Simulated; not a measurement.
**N on a two-dimensional sheet of InO of the M2X2 type: a line through a two-coordinate scan**

Aim: follow the energy of N on a two-dimensional sheet of InO of the M2X2 type (4 atoms of substrate and one adsorbate in a 1 × 1 cell) along one coordinate, position of N5 along the long diagonal of the hexagonal surface cell, from above O3, with the other held at height of N5 above the plane of O3 = 1.53 Å.

Computed with an electronic-structure code (DFT PBE+D3(BJ), scalar-relativistic, plane waves, PAW, unless a step's input says otherwise).

19 further runs of the same task are left out: 19 set aside as unsound or not needed.

### Step 1. The starting structure

The structure is trigonal, space group P3m1 (No. 156). The conventional cell has a = 3.429 Å, b = 3.429 Å, c = 21.435 Å, α = 90.00°, β = 90.00°, γ = 120.00°. Around In (site symmetry 3m) lie 3 O at 2.13 Å. Around O (site symmetry 3m) lie 1 N at 1.53 Å and 3 In at 2.13 Å. O (site symmetry 3m) has 3 In at 2.13 Å as nearest neighbours. N (site symmetry 3m) has 1 O at 1.53 Å as nearest neighbours.

Structure file:

```cif
data_structure
_symmetry_space_group_name_H-M 'P 1'
_symmetry_Int_Tables_number 1
_cell_length_a 3.4291
_cell_length_b 3.4291
_cell_length_c 21.4352
_cell_angle_alpha 90.000
_cell_angle_beta 90.000
_cell_angle_gamma 120.000
_cell_volume 218.28
loop_
_atom_site_label
_atom_site_type_symbol
_atom_site_fract_x
_atom_site_fract_y
_atom_site_fract_z
_atom_site_occupancy
In1 In 0.00000 0.00000 0.35627 1
In2 In 0.00000 0.00000 0.22386 1
O1 O 0.33333 0.66667 0.39352 1
O2 O 0.33333 0.66667 0.18661 1
N1 N 0.33333 0.66667 0.46490 1
```

This is the geometry of the first run shown, built on a cell relaxed beforehand with the same method.

### Step 2. The scan

Atoms count from 1 in the order of the input.

N is moved along a line over the surface and along the normal, above a rigid substrate.

First coordinate, position of N5 along the long diagonal of the hexagonal surface cell, from above O3: 9 values from 0.00 to 5.28 Å, periodic. Second coordinate, height of N5 above the plane of O3: 8 values from −0.30 to 3.13 Å.

Nothing else is relaxed. Points are written as (first, second).

### Step 3. Grid point (0.00 Å, 1.53 Å)

A dipole layer in the vacuum cancels the field that periodic copies would set up if the slab's two faces differ.

The input, input.yaml:

```yaml
crystal:
  lattice:
    - [3.4290737793, 0.0, 0.0]
    - [-1.7145368896, 2.9696650043, 0.0]
    - [0.0, 0.0, 21.4352055616]
  atoms:
    - { symbol: In, position: [0.0, 0.0, 0.3562722803] }
    - { symbol: In, position: [0.0, 0.0, 0.2238577085] }
    - { symbol: O, position: [0.3333333333, 0.6666666667, 0.3935210949] }
    - { symbol: O, position: [0.3333333333, 0.6666666667, 0.1866088939] }
    - { symbol: "N", position: [0.3333333333, 0.6666666667, 0.4648989968], spin: 3.0 }
basis:
  ecutwfc: 420
kpoints:
  mp_grid: { grid: [9, 9, 1] }
hamiltonian:
  xc: pbe
  pseudopotentials: { kind: paw, paw: { folder: soft_1 } }
  dispersion: d3bj
scf:
  occupations: { method: gaussian, width: 0.05 }
output:
  forces: true
  eigenvalues: true
  populations: true
magnetization:
  spin_polarized: true
efield:
  axis: 3
  dipole_correction: true
  ramp_width: 0.04
```

Started as:

```console
$ dft run input.yaml --threads 1 --pin off --max-ram 3072MiB --backend cpu --events-out ev --progress --plain --runs-dir out
```

Standard output, shortened:

```text
Warning: RAYON_NUM_THREADS=1 ignored (pool sized by the plan → 1); use --threads N
[...]
Pseudopotentials: kind: paw
Pseudopotential: In, paw, valence charge 13, recommended cutoff 420 eV (normal), <dir>
Pseudopotential: O, paw, valence charge 6, recommended cutoff 420 eV (normal), <dir>
Pseudopotential: N, paw, valence charge 5, recommended cutoff 420 eV (normal), <dir>
Functional definition: PBE
[...]
Crystal: 5 atoms, lattice volume = 218.279 Å³
Basis set: ecut = 420 eV, 4259 PW (Γ), exchange–correlation on 48×48×288 points (8 copies of the dense FFT grid, shifted against one another)
Bands: 28, of which v1, the nominal top of the filled ones, is band 22 counted from 1 (21 counted from 0)
Symmetry: 6 space group operations
k-points: 12 of 81 (time reversal used)
[...]
Starting moments: Σ|m| = 3 μB on 1 of 5 sites
[...]
SCF iter   1: F=—  HF=-12711.917481 eV  |F-HF|=—  |Δ(HF+E_count)|=         —  Δρ=4.41e-2 (↑4.34e-2 ↓4.41e-2)  dr2=1.41e1  dr2_m=1.09e0  M=1.469 μB ∫|m|=1.715 μB  β_m=0.30  ethr=3.10e-3  p=0.000 e·Å  D=6.17e-7 V/Å  ΔV_dip=-0.00 eV  dr2_dipole=1.24e-1  V_vac-E_F(+/−)=5.54/5.54 eV  ⟨swp⟩=8.1 [...]
spin=Collinear: LDOS preconditioning applied to the charge; magnetization (m = ρ↑ − ρ↓) channel mixes plain (no charge-response kernel on spin).
[...]
spin-set hold released at iteration 9 (site moments contracting): the magnetisation degrees of freedom join the quasi-Newton model from the next iteration; the mixer history was flushed
[...]
SCF converged after 18 iterations
Magnetization: 1.4683 μB (22.2341 up, 20.7659 down)
Absolute magnetization: 1.5918 μB (∫|ρ↑−ρ↓|, with the PAW one-centre terms)
Spin contamination: 0.0456 ħ² per cell (⟨S²⟩ above its minimum at these occupations)
Per-site moments (μB) at R_I (Å): [(0.0015412367979105452, 0.880570669156174), (-0.000640005499145851, 0.8805706691561743), (0.0626608843800452, 0.6311249999101657), (-0.0017936448297741548, 0.8805706691561743), (0.830489715108507, 0.6311249999101657)]
Free energy (F): -12709.415227 eV
[...]
E sigma→0 (E₀):  -12709.414508 eV
Entropy (-TS):   -0.001439 eV (-0.288 meV/atom)
Fermi energy:    -0.415837 eV
Dipole field:    D = -0.039928 V/Å  (p = -0.048165 e·Å, saw-weighted, corrected)
Work function:   Φ+ = 6.2137 eV   Φ− = 5.3579 eV
Levels:          The Fermi level and band energies are counted from a zero that moves with the ramp; work functions are not
[...]
--- Forces (eV/Å), atoms counted from 1 ---
  atom   1  In     0.00000000     0.00000000    -1.29283967
  atom   2  In     0.00000000     0.00000000    -0.86719303
  atom   3  O      0.00000000     0.00000000     2.73341250
  atom   4  O      0.00000000     0.00000000     0.39010216
  atom   5  N      0.00000000     0.00000000    -0.96347280
[...]
--- Band table (eV; the first three rows and the last of 24) ---
[...]
--- Löwdin populations: 5 sites ---
  site symbol       q [e]    m [muB]
     0     In     12.3773    -0.0369
     1     In     12.2188    -0.0048
     2      O      6.4224     0.0625
     3      O      6.7085    -0.0025
     4      N      5.1215     1.4532
  spilling = 0.003522 (of n_electrons = 43.000000)
```

Run time: 23 s. Hardware: 1 thread of Intel Xeon Platinum 8259CL at 2.50GHz (Skylake/Cascade Lake), shared host; peak memory 0.47 GiB.

From the log: work function 6.21 eV (top face), 5.36 eV (bottom face); dipole along +c -0.048 e·Å per cell.

### Step 4. Grid point (0.66 Å, 1.53 Å)

input.yaml: that of step 3 with these lines changed.

```diff
@@ -10,3 +10,3 @@
     - { symbol: O, position: [0.3333333333, 0.6666666667, 0.1866088939] }
-    - { symbol: "N", position: [0.3333333333, 0.6666666667, 0.4648989968], spin: 3.0 }
+    - { symbol: "N", position: [0.4444444444, 0.5555555556, 0.4648989968], spin: 3.0 }
 basis:
@@ -25,2 +25,6 @@
   populations: true
+  write_density: true
+  write_potential: true
+  elf: true
+  volumetric_format: npy
 magnetization:
```

Started as:

```console
$ dft run input.yaml --threads 1 --pin off --max-ram 3072MiB --backend cpu --events-out ev --progress --plain --runs-dir out
```

Standard output:

```text
[... 57 lines left out ...]
SCF 1 converged in 21 iterations: F = -12709.216854 eV  dr2 = 2.69e-8
WARN: The output density's exchange-correlation potential varies sharply where the density is thin. Do not read a vacuum level from v_tot or v_xc, or from such a field of the output density. On a cell that repeats whose density bears no net charge and no dipole along the vacuum's axis use v_es (v_loc + v_h of the components); under efield.dipole_correction with no amplitude use v_es + v_field, which holds any external_charges[].barrier, or the levels of the report's work_function block, which leave it out; under a non-zero efield.amplitude the vacuum is tilted and has no level; on a cell that repeats and bears such a dipole with no correction it is tilted too, and efield.dipole_correction with no amplitude gives each side of its ramp a level where efield: is served; in a cell that repeats whose density bears a net charge (total_charge, or a fill off its count) it is curved and has none; of a slab under crystal.periodic whose density bears no net charge use v_es, which has a level on each side, short of where the two are joined; of another it falls or rises all the way out and has none; of a slab beside external_charges read slab_vacuum_level instead, which it has where they leave it neutral. The grid or the basis barely resolves most such structure, and the values can differ between equally converged runs; as a rule a tighter scf.convergence.dr2_threshold does not remove it. Where the density itself ripples (under the LDA too) a higher basis.ecutwfc lessens it. The files hold the spikes' plane waves up to the density's cutoff. Files: v_tot_of_output_density and the like, and their columns of v_z.tsv (output.write_potential); v_xc_of_output_density and the like, and their columns of v_comp_z.tsv (output.write_potential_components). Measured: with its Gaussian average of σ = 0.25 Å subtracted twice, the exchange-correlation potential is over 0.1 eV at 303 of the grid points where the equally averaged density (valence and model cores) is under 1e-3 e/Å³, and 0.376 eV at the most among them, at an averaged density of 1.7e-8 e/Å³. The input density's (outcome.potential() and, of a run that writes arrays, v_tot and v_xc) is over 0.1 eV, so measured, at 304 points of its own thin density, 0.431 eV at the most. See output.write_potential in the manual, Limitations
SCF converged after 21 iterations
an eigenvalue changed by more than its tolerance at an iteration that met the thresholds in force, so the SCF went on 2 times, its first undamped step at iteration 19: the last check found none over its tolerance
Magnetization: 1.4446 μB (22.2223 up, 20.7777 down)
Absolute magnetization: 1.5318 μB (∫|ρ↑−ρ↓|, with the PAW one-centre terms)
Spin contamination: 0.0493 ħ² per cell (⟨S²⟩ above its minimum at these occupations)
Per-site moments (μB) at R_I (Å): [(0.0008875806602289603, 0.8805706690765024), (0.000955118595782587, 0.8805706690765027), (0.02761294257109916, 0.6873296941546606), (0.0008391761839703279, 0.8805706690765027), (0.9070006391168871, 0.6873296941546606)]
Free energy (F): -12709.216854 eV
Harris-Foulkes:  -12709.216854 eV  (|F-HF|=2.76e-8)
Internal energy: -12709.213329 eV  (E = F + TS)
E sigma→0 (E₀):  -12709.215091 eV
Entropy (-TS):   -0.003525 eV (-0.705 meV/atom)
Fermi energy:    -0.370733 eV
Dipole field:    D = -0.032210 V/Å  (p = -0.038854 e·Å, saw-weighted, corrected)
Work function:   Φ+ = 5.9890 eV   Φ− = 5.2986 eV
Levels:          The Fermi level and band energies are counted from a zero that moves with the ramp; work functions are not
--- Per-component energies (eV) ---
  E_band       = -500.577979
  E_kinetic    = 890.506517
  E_local      = -29331.365088  (includes V_loc(G=0)·N_el)
  E_nonlocal   = 798.524954
  E_hartree    = 14116.407876
  E_xc         = -483.684545
  E_vxc        = -430.291666  (∫ρ·V_xc dr)
  E_paw        = -8871.311831  (= ΣΔE_a)
  E_vpaw       = -660.301152  (= ΣTr[D̂ρ^β])
  E_aug_tail   = 0.002319  (compensation charges beyond the density's cutoff)
  E_efield     = 0.000626  (sawtooth field / dipole correction)
  E_vefield    = -0.454745  (∫n·V_field dr)
  E_ewald      = 10172.421435
  E_disp       = -0.715592  (pairwise vdW)
  E_smearing   = -0.003525  (= −TS)
  E_closure    = -0.000000  (closes the sum)
  Σ components = -12709.216854   (vs F -12709.216854, Δ=0.00e0)
--- Forces (eV/Å), atoms counted from 1 ---
  atom   1  In    -0.09593406     0.05538755    -0.45269807
  atom   2  In     0.03126718    -0.01805212    -0.76593035
  atom   3  O      0.62750949    -0.36229277     2.40317473
  atom   4  O      0.02544493    -0.01469064     0.37752110
  atom   5  N     -0.58827653     0.33964161    -1.56200991
  max |Σ_I F_I| component: 5.75e-5 eV/Å
--- Band table (eV; the first three rows and the last of 50) ---
  k-point 0 ↑: bands = ["-22.0540", "-19.4289", "-16.1916", "-16.0812", "-16.0215", "-15.6928", "-15.6899", "-15.3316", "-15.3295", "-15.0589", "-15.0156", "-15.0119", "-14.1178", "-8.3736", "-6.2491", "-5.6457", "-5.5751", "-3.5414", "-3.4023", "-3.4021", "-2.5507", "-1.5523", "-1.4513", "1.3089", "1.7345", "4.4757", "5.2558", "5.6383"]
  k-point 1 ↑: bands = ["-22.0325", "-19.4121", "-16.1694", "-16.0515", "-15.9873", "-15.6965", "-15.6930", "-15.3082", "-15.2984", "-15.0638", "-15.0140", "-14.9675", "-14.0927", "-8.2953", "-6.2809", "-5.9365", "-5.6712", "-3.8701", "-3.5061", "-3.3855", "-2.5100", "-1.5873", "-1.1547", "1.6869", "1.7835", "4.6472", "5.4524", "5.7213"]
  k-point 2 ↑: bands = ["-21.9801", "-19.3751", "-16.1274", "-15.9690", "-15.9010", "-15.6973", "-15.6843", "-15.2374", "-15.2225", "-15.0824", "-15.0087", "-14.8268", "-14.0268", "-8.2167", "-6.6202", "-6.2494", "-5.8800", "-4.5390", "-3.7663", "-3.1847", "-2.4912", "-1.8902", "-0.3589", "1.7818", "2.5465", "3.7632", "5.1259", "5.9605"]
  k-point 24 ↓: bands = ["-21.7284", "-19.3258", "-15.9577", "-15.8578", "-15.7666", "-15.6304", "-15.5108", "-15.1990", "-15.1440", "-14.9684", "-14.9248", "-14.4678", "-12.4988", "-8.4070", "-7.0821", "-6.3072", "-6.1653", "-4.2526", "-4.2503", "-2.7593", "-0.4218", "-0.0366", "0.2458", "1.6840", "2.3948", "3.6443", "4.6191", "6.0277"]
--- Löwdin populations: 5 sites ---
  site symbol       q [e]    m [muB]
     0     In     12.3659    -0.0310
     1     In     12.2176     0.0079
     2      O      6.4722     0.0196
     3      O      6.7071     0.0007
     4      N      5.0969     1.4462
  spilling = 0.003261 (of n_electrons = 43.000000)
```

It took 56 s on 1 thread of Intel Xeon Platinum 8259CL at 2.50GHz (Skylake/Cascade Lake), shared host; peak memory 0.59 GiB.

Read from this run: work function 5.99 eV (top face), 5.30 eV (bottom face); dipole along +c -0.039 e·Å per cell.

Plane-averaged electrostatic potential energy of an electron across the slab, counted from the Fermi level:

(z (Å), V (eV)): (0.00, 5.30), (0.30, 5.30), (0.60, 5.30), (0.89, 5.30), (1.19, 5.30), (1.49, 5.29), (1.79, 5.28), (2.38, 5.19), (2.68, 5.03), (2.98, 4.58), (3.27, 3.32), (3.57, -1.01), (3.87, -6.21), (4.17, -10.79), (4.47, -12.00), (4.76, -10.91), (5.06, -9.92), (5.36, -6.95), (5.66, -2.50), (6.25, 0.94), (6.55, -0.15), (6.85, -3.79), (7.15, -8.38), (7.44, -11.19), (7.74, -12.15), (8.04, -13.18), (8.34, -11.17), (8.63, -6.43), (8.93, -1.59), (9.23, 1.47), (9.53, -0.21), (10.12, -1.42), (10.42, 1.78), (10.72, 4.76), (11.02, 5.58), (11.31, 5.85), (11.61, 5.94), (11.91, 5.97), (12.21, 5.98), (12.50, 5.99), (12.80, 5.99), (13.10, 5.99), (13.40, 5.99), (13.99, 5.99), (14.29, 5.99), (14.59, 5.99), (14.89, 5.99), (15.18, 5.99), (15.48, 5.99), (15.78, 5.99)

Per atom:

```csv
atom,moment in the atom's sphere (μB),Löwdin electrons
In1,0.00,12.37
In2,0.00,12.22
O3,0.03,6.47
O4,0.00,6.71
N5,0.91,5.10
```

The maps below are laid out on this run's own conventional cell (a, b, c = 5.939, 3.429, 21.435 Å).

Density in a lattice plane of the grid's cell (edges 5.94 and 21.44 Å, at 0.000 of the third edge), which holds In and O and N.

Values in e/Å³, 12 rows by 6 columns:
```
0.00 0.00 0.00 0.00 0.00 0.00
0.00 0.00 0.00 0.00 0.00 0.00
0.00 0.00 0.00 0.00 0.00 0.00
0.00 0.00 0.00 0.00 0.00 0.00
0.00 0.00 0.00 0.00 0.00 0.00
0.02 0.01 0.23 0.44 0.02 0.01
0.13 0.20 2.94 0.30 0.03 0.05
5.18 0.32 0.10 0.09 0.06 0.32
4.21 0.28 0.11 0.08 0.05 0.28
0.16 0.24 4.22 0.19 0.02 0.06
0.00 0.00 0.00 0.00 0.00 0.00
0.00 0.00 0.00 0.00 0.00 0.00
```
Columns run along the first of these edges and rows up along the second, over one cell in 6 and 12 even steps from the bottom left corner. Atoms in the plane (fractional): In at (0.00, 0.36), In at (0.00, 0.22), O at (0.33, 0.39), O at (0.33, 0.19), N at (0.44, 0.46).

ELF in the same plane.

Ten even steps from '0' (0.00) to '9' (0.84):
```
000000
000000
000000
000000
000000
000000
000000
000000
000000
009800
006820
244401
025113
450005
122113
026501
049400
001000
000000
000000
```
Columns run along the first of these edges and rows up along the second, over one cell in 6 and 20 even steps from the bottom left corner. Atoms in the plane (fractional): In at (0.00, 0.36), In at (0.00, 0.22), O at (0.33, 0.39), O at (0.33, 0.19), N at (0.44, 0.46).

Both are smooth fields of the valence electrons: close to the nuclei they are not physical.

Spin density (up less down) in a lattice plane of the grid's cell (edges 5.94 and 21.44 Å, at 0.000 of the third edge), which holds In and O and N.

Ten even steps from '0' (-0.01 e/Å³) to '9' (1.21 e/Å³):
```
000000
000000
000000
000000
000000
000000
000000
000000
000000
000000
001900
000000
000000
000000
000000
000000
000000
000000
000000
000000
```
Columns run along the first of these edges and rows up along the second, over one cell in 6 and 20 even steps from the bottom left corner. Atoms in the plane (fractional): In at (0.00, 0.36), In at (0.00, 0.22), O at (0.33, 0.39), O at (0.33, 0.19), N at (0.44, 0.46).

Outside the cores ELF peaks at 0.94 beside N, off the lines to its neighbours, 0.8 Å from N; 0.87 beside O, off the lines to its neighbours, 0.7 Å from O; 0.85 in the shell around O, 0.7 Å from O.

### Step 5. Point (2.64 Å, 1.53 Å)

input.yaml: that of step 4 with these lines changed.

```diff
@@ -10,3 +10,3 @@
     - { symbol: O, position: [0.3333333333, 0.6666666667, 0.1866088939] }
-    - { symbol: "N", position: [0.4444444444, 0.5555555556, 0.4648989968], spin: 3.0 }
+    - { symbol: "N", position: [0.7777777778, 0.2222222222, 0.4648989968], spin: 3.0 }
 basis:
@@ -25,6 +25,2 @@
   populations: true
-  write_density: true
-  write_potential: true
-  elf: true
-  volumetric_format: npy
 magnetization:
```

Started as:

```console
$ dft run input.yaml --threads 1 --pin off --max-ram 3072MiB --backend cpu --events-out ev --progress --plain --runs-dir out
```

Standard output, shortened:

```text
[...]
this state was not tested for a lower state beside it, because the mixer in use, unlike msr1, does not test its closes by its own steps (another_mixer; see scf.mixing.algorithm and scf.lower_state_search)
SCF converged after 15 iterations
Magnetization: 2.9812 μB (22.9906 up, 20.0094 down)
Absolute magnetization: 2.9945 μB (∫|ρ↑−ρ↓|, with the PAW one-centre terms)
Spin contamination: 0.0131 ħ² per cell (⟨S²⟩ above its minimum at these occupations)
Per-site moments (μB) at R_I (Å): [(0.00866561711686933, 0.8805706690765024), (0.0050844670066821735, 0.8805706690765027), (0.1531711177067177, 0.8805706690765024), (0.0292790450419766, 0.8805706690765027), (2.2685351950955637, 0.9576231859529188)]
Free energy (F): -12709.181726 eV
[...]
E sigma→0 (E₀):  -12709.181285 eV
Entropy (-TS):   -0.000882 eV (-0.176 meV/atom)
Fermi energy:    -1.451191 eV
Dipole field:    D = -0.029741 V/Å  (p = -0.035876 e·Å, saw-weighted, corrected)
Work function:   Φ+ = 6.8506 eV   Φ− = 6.2131 eV
Levels:          The Fermi level and band energies are counted from a zero that moves with the ramp; work functions are not
[...]
--- Forces (eV/Å), atoms counted from 1 ---
  atom   1  In     0.06032159    -0.03482669    -0.06259240
  atom   2  In     0.00625089    -0.00360895    -0.07719146
  atom   3  O      0.09998425    -0.05772594    -0.95169318
  atom   4  O      0.00072300    -0.00041742     0.05268077
  atom   5  N     -0.16728380     0.09658135     1.03875984
[...]
--- Band table (eV; the first three rows and the last of 50) ---
[...]
--- Löwdin populations: 5 sites ---
  site symbol       q [e]    m [muB]
     0     In     12.2949     0.0189
     1     In     12.2056     0.0273
     2      O      6.6359     0.1542
     3      O      6.7141     0.0324
     4      N      5.0138     2.7410
  spilling = 0.003154 (of n_electrons = 43.000000)
```

Run time: 39 s. Hardware: 1 thread of Intel Xeon Platinum 8259CL at 2.50GHz (Skylake/Cascade Lake), shared host; peak memory 0.57 GiB.

Read from this run: work function 6.85 eV (top face), 6.21 eV (bottom face); dipole along +c -0.036 e·Å per cell.

### Step 6. The run at (3.30 Å, 1.53 Å)

input.yaml: that of step 5 with these lines changed.

```diff
@@ -10,3 +10,3 @@
     - { symbol: O, position: [0.3333333333, 0.6666666667, 0.1866088939] }
-    - { symbol: "N", position: [0.7777777778, 0.2222222222, 0.4648989968], spin: 3.0 }
+    - { symbol: "N", position: [0.8888888889, 0.1111111111, 0.4648989968], spin: 3.0 }
 basis:
```

Started as:

```console
$ dft run input.yaml --threads 1 --pin off --max-ram 3072MiB --backend cpu --events-out ev --progress --plain --runs-dir out
```

Standard output, shortened:

```text
[...]
this state was not tested for a lower state beside it, because the mixer in use, unlike msr1, does not test its closes by its own steps (another_mixer; see scf.mixing.algorithm and scf.lower_state_search)
SCF converged after 16 iterations
Magnetization: 2.9753 μB (22.9877 up, 20.0123 down)
Absolute magnetization: 2.9876 μB (∫|ρ↑−ρ↓|, with the PAW one-centre terms)
Spin contamination: 0.0145 ħ² per cell (⟨S²⟩ above its minimum at these occupations)
Per-site moments (μB) at R_I (Å): [(0.013692739914023044, 0.8805706690765024), (0.004485677135579929, 0.8805706690765027), (0.19499870422328014, 0.8805706690765024), (0.026959832531155706, 0.8805706690765027), (2.2430238271255183, 0.957623185987741)]
Free energy (F): -12709.154832 eV
[...]
E sigma→0 (E₀):  -12709.154403 eV
Entropy (-TS):   -0.000859 eV (-0.172 meV/atom)
Fermi energy:    -1.421203 eV
Dipole field:    D = -0.028346 V/Å  (p = -0.034193 e·Å, saw-weighted, corrected)
Work function:   Φ+ = 6.7906 eV   Φ− = 6.1830 eV
Levels:          The Fermi level and band energies are counted from a zero that moves with the ramp; work functions are not
[...]
--- Forces (eV/Å), atoms counted from 1 ---
  atom   1  In     0.11811942    -0.06819628    -0.24011121
  atom   2  In     0.00547828    -0.00316289    -0.06651249
  atom   3  O     -0.20766541     0.11989568    -1.02405794
  atom   4  O     -0.00133465     0.00077056     0.05858433
  atom   5  N      0.08537409    -0.04929075     1.27203860
[...]
--- Band table (eV; the first three rows and the last of 50) ---
[...]
--- Löwdin populations: 5 sites ---
  site symbol       q [e]    m [muB]
     0     In     12.3037     0.0095
     1     In     12.2027     0.0245
     2      O      6.6319     0.2012
     3      O      6.7144     0.0299
     4      N      5.0083     2.7010
  spilling = 0.003231 (of n_electrons = 43.000000)
```

It took 41 s on 1 thread of Intel Xeon Platinum 8259CL at 2.50GHz (Skylake/Cascade Lake), shared host; peak memory 0.58 GiB.

From the log: work function 6.79 eV (top face), 6.18 eV (bottom face); dipole along +c -0.034 e·Å per cell.

[end of part 1 of 2]
